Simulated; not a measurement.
# Li32CuSe16: the cost of one run

Program: an electronic-structure code. Level of theory: DFT PBE, scalar-relativistic, plane waves, PAW. These are calculated values, not measurements.

4 further runs of the same task are left out: 1 that didn't finish, 3 set aside as unsound or not needed.

**1. The starting structure**

It takes space group Fm-3m (No. 225, cubic). The conventional cell has a = 6.006 Å, b = 6.006 Å, c = 6.006 Å, α = 90.00°, β = 90.00°, γ = 90.00°. Li (site symmetry -43m) has 4 Se at 2.60 Å as nearest neighbours. Se (site symmetry m-3m) has 8 Li at 2.60 Å as nearest neighbours.

As a file:

```xyz
3
Lattice="0.0000 3.0031 3.0031 3.0031 0.0000 3.0031 3.0031 3.0031 0.0000" Properties=species:S:1:pos:R:3 pbc="T T T"
Li    4.5046    4.5046    4.5046
Li    1.5015    1.5015    1.5015
Se    0.0000    0.0000    0.0000
```

It goes back to an entry of the Materials Project, which need not be the stable form.

This cell was relaxed beforehand with the same method: volume 18.06 Å³/atom, gap on the mesh 2.98 eV.

The host's static dielectric tensor, from an earlier linear-response run, has a mean of 8.21.

The perfect supercell (rows 1 1 -3; -3 1 1; 1 1 1 in vectors of this cell) comes from an earlier run at this level (48 atoms, E(σ→0) -94116.2643 eV, gap 3.66 eV on its own mesh).

**2. Making the defect**

The extra atom is put at (0.000, 0.000, 0.500) of the supercell, the middle of a void of radius 2.60 Å. The other atoms start on their ideal sites. Its neighbours are 8 Li at 2.60 Å.

**3. Relaxing the defect, charge 0**

input.yaml

```yaml
crystal:
  lattice:
    - [-6.0061205977, -6.0061205977, 6.0061205977]
    - [6.0061205977, -6.0061205977, -6.0061205977]
    - [6.0061205977, 6.0061205977, 6.0061205977]
  atoms:
    - { symbol: Li, position: [0.25, 0.75, 0.75] }
    - { symbol: Li, position: [0.0, 0.75, 0.0] }
    - { symbol: Li, position: [0.5, 0.5, 0.75] }
    - { symbol: Li, position: [0.25, 0.5, 0.0] }
    - { symbol: Li, position: [0.0, 0.5, 0.25] }
    - { symbol: Li, position: [0.75, 0.75, 0.25] }
    - { symbol: Li, position: [0.5, 0.75, 0.5] }
    - { symbol: Li, position: [0.0, 0.0, 0.75] }
    - { symbol: Li, position: [0.75, 0.25, 0.75] }
    - { symbol: Li, position: [0.5, 0.25, 0.0] }
    - { symbol: Li, position: [0.25, 0.25, 0.25] }
    - { symbol: Li, position: [0.0, 0.25, 0.5] }
    - { symbol: Li, position: [0.75, 0.5, 0.5] }
    - { symbol: Li, position: [0.75, 0.0, 0.0] }
    - { symbol: Li, position: [0.5, 0.0, 0.25] }
    - { symbol: Li, position: [0.25, 0.0, 0.5] }
    - { symbol: Li, position: [0.25, 0.75, 0.25] }
    - { symbol: Li, position: [0.0, 0.75, 0.5] }
    - { symbol: Li, position: [0.5, 0.5, 0.25] }
    - { symbol: Li, position: [0.25, 0.5, 0.5] }
    - { symbol: Li, position: [0.0, 0.5, 0.75] }
    - { symbol: Li, position: [0.75, 0.75, 0.75] }
    - { symbol: Li, position: [0.5, 0.75, 0.0] }
    - { symbol: Li, position: [0.0, 0.0, 0.25] }
    - { symbol: Li, position: [0.75, 0.25, 0.25] }
    - { symbol: Li, position: [0.5, 0.25, 0.5] }
    - { symbol: Li, position: [0.25, 0.25, 0.75] }
    - { symbol: Li, position: [0.0, 0.25, 0.0] }
    - { symbol: Li, position: [0.75, 0.5, 0.0] }
    - { symbol: Li, position: [0.75, 0.0, 0.5] }
    - { symbol: Li, position: [0.5, 0.0, 0.75] }
    - { symbol: Li, position: [0.25, 0.0, 0.0] }
    - { symbol: Se, position: [0.0, 0.5, 0.5] }
    - { symbol: Se, position: [0.75, 0.5, 0.75] }
    - { symbol: Se, position: [0.25, 0.25, 0.5] }
    - { symbol: Se, position: [0.0, 0.25, 0.75] }
    - { symbol: Se, position: [0.75, 0.25, 0.0] }
    - { symbol: Se, position: [0.5, 0.5, 0.0] }
    - { symbol: Se, position: [0.25, 0.5, 0.25] }
    - { symbol: Se, position: [0.75, 0.75, 0.5] }
    - { symbol: Se, position: [0.5, 0.0, 0.5] }
    - { symbol: Se, position: [0.25, 0.0, 0.75] }
    - { symbol: Se, position: [0.0, 0.0, 0.0] }
    - { symbol: Se, position: [0.75, 0.0, 0.25] }
    - { symbol: Se, position: [0.5, 0.25, 0.25] }
    - { symbol: Se, position: [0.5, 0.75, 0.75] }
    - { symbol: Se, position: [0.25, 0.75, 0.0] }
    - { symbol: Se, position: [0.0, 0.75, 0.25] }
    - { symbol: Cu, position: [0.0, 0.0, 0.5], spin: 2.0 }
  host:
    lattice:
      - [0.0, 3.0030602988, 3.0030602988]
      - [3.0030602988, 0.0, 3.0030602988]
      - [3.0030602988, 3.0030602988, 0.0]
    atoms:
      - { symbol: Li, position: [0.75, 0.75, 0.75] }
      - { symbol: Li, position: [0.25, 0.25, 0.25] }
      - { symbol: Se, position: [0.0, 0.0, 0.0] }
basis:
  ecutwfc: 420
  xc_grid: 2
kpoints:
  mp_grid: { grid: [2, 2, 2], shift: [0.5, 0.5, 0.5] }
hamiltonian:
  xc: pbe
scf:
  occupations: { method: gaussian, width: 0.01 }
output:
  forces: true
  stress: false
  eigenvalues: true
  populations: true
  charged_corrections:
    defect_position: [0.0, 0.0, 0.5]
    epsilon: [[8.208, 0.0, 0.0], [0.0, 8.208, 0.0], [0.0, 0.0, 8.208]]
  write_density: true
  write_potential: true
  elf: true
  volumetric_format: npy
magnetization:
  spin_polarized: true
relax:
  adjacent_minimum: "off"
  f_tol: 0.025
  max_steps: 45
```

Started as:

```bash
$ dft run input.yaml --threads 4 --pin off --max-ram 6144MiB --backend cpu --events-out ev --progress --plain --runs-dir out
```

**Question.** How long does this run take on 4 threads of Arm Neoverse V2, shared host, and how much memory does it need?

About 75 s, with a peak of 3.5 GiB.
